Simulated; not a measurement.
# SrTl (CsCl type): bands and what follows from them

What do the bands of SrTl (CsCl type) imply? The runs give the Fermi surface and transport coefficients.

Program: an electronic-structure code. Level of theory: DFT r²SCAN, scalar-relativistic, plane waves, PAW. These are calculated values, not measurements.

6 further runs of the same task are left out: 1 that didn't finish, 5 set aside as unsound or not needed.

## 1. The structure to begin with

It takes space group Pm-3m (No. 221, cubic). The conventional cell has a = 4.032 Å, b = 4.032 Å, c = 4.032 Å, α = 90.00°, β = 90.00°, γ = 90.00°. Sr (site symmetry m-3m) is surrounded by 8 Tl at 3.49 Å. Tl (site symmetry m-3m) has 8 Sr at 3.49 Å in its first shell of neighbours.

Structure file:

```xyz
2
Lattice="4.0320 0.0000 0.0000 0.0000 4.0320 0.0000 0.0000 0.0000 4.0320" Properties=species:S:1:pos:R:3 pbc="T T T"
Sr    0.0000    0.0000    0.0000
Tl    2.0160    2.0160    2.0160
```

The cell is the measured one, not relaxed. At r²SCAN, an earlier run found 0.73 GPa for this cell of 32.774 Å³/atom (8×8×8 mesh), metallic.

## 2. Bands on a fine mesh, Fermi surface

File input.yaml:

```yaml
crystal:
  lattice:
    - [4.0320016246, 0.0, 0.0]
    - [0.0, 4.0320016246, 0.0]
    - [0.0, 0.0, 4.0320016246]
  atoms:
    - { symbol: Sr, position: [0.0, 0.0, 0.0] }
    - { symbol: Tl, position: [0.5, 0.5, 0.5] }
basis:
  ecutwfc: 500
  ecutrho_ratio: 4
kpoints:
  mp_grid: { grid: [8, 8, 8] }
hamiltonian:
  xc: r2scan
scf:
  occupations: { method: gaussian, width: 0.05 }
output:
  forces: true
  stress: true
  eigenvalues: true
  eigenstates:
    nscf_kmesh: { grid: [16, 16, 16] }
    de_dk: true
    e_range: [-2.5, 2.5]
  write_density: true
  write_potential: true
  elf: true
  volumetric_format: npy
```

On the command line:

```bash
$ dft run input.yaml --threads 4 --pin off --max-ram 9216MiB --backend cpu --events-out ev --progress --plain --runs-dir out
```

Log, shortened:

```text
Warning: RAYON_NUM_THREADS=4 ignored (pool sized by the plan → 4); use --threads N
[...]
Pseudopotentials: kind: paw
Pseudopotential: Sr, paw, valence charge 10, recommended cutoff 500 eV (meta_gga), Sr.paw
Pseudopotential: Tl, paw, valence charge 13, recommended cutoff 500 eV (meta_gga), Tl.paw
Functional definition: r2SCAN
[...]
Crystal: 2 atoms, lattice volume = 65.548 Å³
Basis set: ecut = 500 eV, 1743 PW (Γ), exchange–correlation on 120×120×120 points (64 copies of the dense FFT grid, shifted against one another)
Bands: 16, of which v1, the nominal top of the filled ones, is band 12 counted from 1 (11 counted from 0)
Symmetry: 48 space group operations
Space group: Pm-3m (ITA 221), of the structure as read, at distance tolerance 4.0e-5 Å
k-points: 35 of 512
[...]
SCF iter   1: F=—  HF=-15014.690102 eV  |F-HF|=—  |Δ(HF+E_count)|=         —  Δρ=7.11e-3  dr2=4.53e-2  dr2_τ=1.54e-2  ethr=1.77e-3  ⟨swp⟩=7.7  Hψ=3758  notcnv=0
[...]
SCF iter   9: F=-15014.733102 eV  HF=-15014.733102 eV  |F-HF|=3.64e-12  |Δ(HF+E_count)|=  4.73e-11  Δρ=2.94e-8  dr2=6.19e-13  dr2_τ=2.64e-14  ethr=1.00e-12  ⟨swp⟩=9.6  Hψ=3191  notcnv=0
[...]
NSCF: frozen V_eff on 165 k-points
SCF converged after 9 iterations
Free energy (F): -15014.733102 eV
[...]
E sigma→0 (E₀):  -15014.731823 eV
Entropy (-TS):   -0.002558 eV (-1.279 meV/atom)
Fermi energy:    9.045938 eV
[...]
--- Forces (eV/Å), atoms counted from 1 ---
  atom   1  Sr    -0.00000000    -0.00000000     0.00000000
  atom   2  Tl     0.00000000     0.00000000     0.00000000
[...]
--- Stress (GPa, compression-positive) ---
        0.729419       0.000000       0.000000
       -0.000000       0.729419       0.000000
        0.000000      -0.000000       0.729419
  P = ⅓ Tr σ = 0.7294 GPa (7.294 kbar)
--- Band table (eV; the first three rows and the last of 35) ---
  k-point 0: bands = ["-28.1618", "-9.4965", "-9.4965", "-9.4965", "-2.9562", "-2.9562", "-2.8231", "-2.8231", "-2.8231", "0.7110", "10.5555", "10.5555", "12.0148", "12.0148", "12.0148", "14.2157"]
[...]
--- Fermi surface from the table of eigenstates, both spin states counted (twice the sheets' area in a run without spin) ---
  How far the three rows differ hints at the mesh's error and does not bound it.
  reading                E - E_F (eV)   area (Å⁻²)  resistivity times mean free path along x, y, z (Ω·m²), under one mean free path over the surface
  by tetrahedra               -0.0033       21.843  1.3996e-15  1.3996e-15  1.3996e-15
  by the states' slopes  not read: the table lacks a row of a band that the level cuts (widen output.eigenstates.e_range, raise output.eigenstates.top_band)
  on every second point        0.0050       20.883  1.4640e-15  1.4640e-15  1.4640e-15
```

Run time: 6.2 s. Hardware: 4 threads of Arm Neoverse V1, shared host; peak memory 0.47 GiB.

Read off: volume 32.774 Å³/atom, pressure 0.73 GPa, a metal on this mesh.

Bands that cross the Fermi level on the 16×16×16 mesh (edges cut at 2.5 eV from it):

```tsv
spin	band	lowest (eV)	highest (eV)
both	11	-2.45	1.51
both	12	-1.58	1.88
both	13	-1.58	2.50
```

Density in a lattice plane of the grid's cell (edges 4.03 and 4.03 Å, at 0.000 of the third edge), which holds Sr.

Ten even steps from ' ' (0.04 e/Å³) to '@' (2.69 e/Å³):
```
**##@@@@**--..                      ..--**@@@@##
@@@@@@##++::..                      ..::++##@@@@
%%%%##++--..                          ..--++##%%
====--::..                              ..::--==
::......                                  ......
                                                
                                                
                                                
                                                
                                                
                                                
                                                
                                                
                                                
::......                                  ......
====--::..                              ..::--==
%%%%##++--..                          ..--++##%%
@@@@@@##++::..                      ..::++##@@@@
**##@@@@**--..                      ..--**@@@@##
--++%%@@##==::                      ::==##@@%%++
```
Columns run along the first of these edges and rows up along the second, over one cell in 24 and 20 even steps from the bottom left corner. Atoms in the plane (fractional): Sr at (0.00, 0.00).

ELF in the same plane.

Ten even steps from '0' (0.00) to '9' (0.86):
```
026899740000000004799862
678998620000100002689987
999997410001110001479999
999874200012221000247899
877531001123332110013577
332110011233333211001123
000000122344444322100000
000001233444444433210000
000112334444444443321100
000112334444444443321100
000112334444444443321100
000001233444444433210000
000000122344444322100000
332110011233333211001123
877531001123332110013577
999874200012221000247899
999997410001110001479999
678998620000100002689987
026899740000000004799862
004899841000000014899840
```
Columns run along the first of these edges and rows up along the second, over one cell in 24 and 20 even steps from the bottom left corner. Atoms in the plane (fractional): Sr at (0.00, 0.00).

Both are smooth fields of the valence electrons: close to the nuclei they are not physical.

ELF in the plane through atom 1 (Sr) and two of its nearest Tl neighbours, 7.2 Å on a side, that atom in the middle and its first bond to the right.

Ten even steps from ' ' (0.00) to '@' (0.85):
```
..##@@%%++**@@@@==  ::======--    ..--======....++
..%%@@**..--@@@@++  ::======::      --======....**
..**@@@@%%@@@@%%--  ::======--::..::========..  ==
  ..++%%@@@@##--    ::======================::    
::..  ......      ..::----==================--::..
==----::....              ....--==================
==========--::..    ..::--::..  ..::==============
============--..  --%%@@@@@@##--  ..--============
    --======::  ::%%@@%%**%%@@%%::  ::======::..  
    ..======::  --@@@@==  ==@@@@--  ::======..    
  ..::======::  ::%%@@%%**%%@@%%::  ::======--    
============--..  --##@@@@@@%%--  ..--============
==============::..  ..::--::..    ..::--==========
==================--....              ....::----==
..::--==================----::..      ......  ..::
    ::======================::    --##@@@@%%++..  
==  ..========::..::--======::  --%%@@@@%%@@@@**..
**....======--      ::======::  ++@@@@--..**@@%%..
++....======--..    --======::  ==@@@@**++%%@@##..
```
Atoms in the plane (Å from the middle): Tl (1.2, 3.3), Tl (3.5, 0.0), Tl (-3.5, 0.0), Tl (-1.2, -3.3), Sr (-2.3, 3.3), Sr (0.0, 0.0), Sr (2.3, -3.3).

## 3. States of the whole zone by energy, transport at constant relaxation time

input.yaml, as its differences from that of step 2:

```diff
@@ -21,9 +21,2 @@
   eigenvalues: true
-  eigenstates:
-    nscf_kmesh: { grid: [16, 16, 16] }
-    de_dk: true
-    e_range: [-2.5, 2.5]
-  write_density: true
-  write_potential: true
-  elf: true
-  volumetric_format: npy
+  states_by_energy: { minimum_broadening: 0.025 }
```

On the command line:

```bash
$ dft run input.yaml --threads 4 --pin off --max-ram 9216MiB --backend cpu --events-out ev --progress --plain --runs-dir out
```

Log, shortened:

```text
Warning: RAYON_NUM_THREADS=4 ignored (pool sized by the plan → 4); use --threads N
[...]
Pseudopotentials: kind: paw
Pseudopotential: Sr, paw, valence charge 10, recommended cutoff 500 eV (meta_gga), Sr.paw
Pseudopotential: Tl, paw, valence charge 13, recommended cutoff 500 eV (meta_gga), Tl.paw
Functional definition: r2SCAN
[...]
Crystal: 2 atoms, lattice volume = 65.548 Å³
Basis set: ecut = 500 eV, 1743 PW (Γ), exchange–correlation on 120×120×120 points (64 copies of the dense FFT grid, shifted against one another)
Bands: 16, of which v1, the nominal top of the filled ones, is band 12 counted from 1 (11 counted from 0)
Symmetry: 48 space group operations
Space group: Pm-3m (ITA 221), of the structure as read, at distance tolerance 4.0e-5 Å
k-points: 35 of 512
[...]
SCF iter   1: F=—  HF=-15014.690102 eV  |F-HF|=—  |Δ(HF+E_count)|=         —  Δρ=7.11e-3  dr2=4.53e-2  dr2_τ=1.54e-2  ethr=1.77e-3  ⟨swp⟩=7.7  Hψ=3758  notcnv=0
[...]
SCF iter   6: F=-15014.733102 eV  HF=-15014.733102 eV  |F-HF|=3.67e-8  |Δ(HF+E_count)|=   1.57e-6  Δρ=5.90e-6  dr2=2.16e-8  dr2_τ=2.52e-9  ethr=4.35e-10  ⟨swp⟩=10.1  Hψ=3345  notcnv=0
[...]
NSCF: frozen V_eff on 8 k-points
SCF converged after 6 iterations
Free energy (F): -15014.733102 eV
[...]
E sigma→0 (E₀):  -15014.731823 eV
Entropy (-TS):   -0.002558 eV (-1.279 meV/atom)
Fermi energy:    9.045960 eV
[...]
--- Forces (eV/Å), atoms counted from 1 ---
  atom   1  Sr     0.00000000    -0.00000000    -0.00000000
  atom   2  Tl     0.00000000    -0.00000000    -0.00000000
[...]
--- Stress (GPa, compression-positive) ---
        0.729409       0.000000       0.000000
       -0.000000       0.729409      -0.000000
       -0.000000       0.000000       0.729409
  P = ⅓ Tr σ = 0.7294 GPa (7.294 kbar)
--- Band table (eV; the first three rows and the last of 35) ---
  k-point 0: bands = ["-28.1618", "-9.4965", "-9.4965", "-9.4965", "-2.9561", "-2.9561", "-2.8229", "-2.8229", "-2.8229", "0.7111", "10.5554", "10.5554", "12.0149", "12.0149", "12.0149", "14.2156"]
[...]
```

Wall time 23 s (4 threads of Arm Neoverse V1, shared host); peak memory 0.78 GiB.

Read off: volume 32.774 Å³/atom, pressure 0.73 GPa, metallic.

A script then sums the file of states by energy over Fermi windows, for rigid-band transport at a constant relaxation time τ. Negative carriers are holes, and the chemical potential counts from the run's Fermi level:

```tsv
T (K)	electrons added (10¹⁹ cm⁻³)	chemical potential (eV)	σ/τ xx (10²⁰/Ω m s)	Seebeck xx (μV/K)	Lorenz xx (10⁻⁸ V²/K²)
300	0	-0.002	6.91	-1	2.45
300	1	-0.001	6.91	-1	2.45
300	-1	-0.002	6.91	-1	2.45
300	10	0.005	6.91	-1	2.45
300	-10	-0.008	6.9	-1	2.45
300	100	0.063	6.96	-1	2.46
300	-100	-0.066	6.86	-1	2.44
600	0	-0.001	6.92	-2	2.46
600	1	-0.001	6.92	-2	2.46
600	-1	-0.002	6.92	-2	2.46
600	10	0.005	6.93	-2	2.46
600	-10	-0.008	6.91	-2	2.46
600	100	0.063	6.99	-3	2.47
600	-100	-0.065	6.86	-2	2.45
900	0	-0.001	6.94	-4	2.47
900	1	0.000	6.94	-4	2.47
900	-1	-0.001	6.94	-4	2.47
900	10	0.006	6.94	-4	2.47
900	-10	-0.007	6.93	-4	2.47
900	100	0.063	7.02	-4	2.47
900	-100	-0.065	6.87	-3	2.46
```

## 4. Summary of results

```
                               quantity                                                 value
       Fermi-surface area, spins summed                                             21.84 Å⁻²
resistivity × mean free path, xx and zz                               1.40, 1.40 × 10⁻¹⁵ Ω m²
                  largest S²σ/τ along x  at 900 K with 100 × 10¹⁹ cm⁻³ electrons, S = -4 μV/K
```

What this shows: On the fine mesh the Fermi surface has sheets from 3 bands. Among the cases computed, S²σ/τ along x is largest at 900 K for electron doping of 100 × 10¹⁹ cm⁻³. That is the edge of the range tried, not a located peak. Spin–orbit coupling is left out, though the cell holds Tl; in elements this heavy it can shift levels and gaps by tenths of an eV.
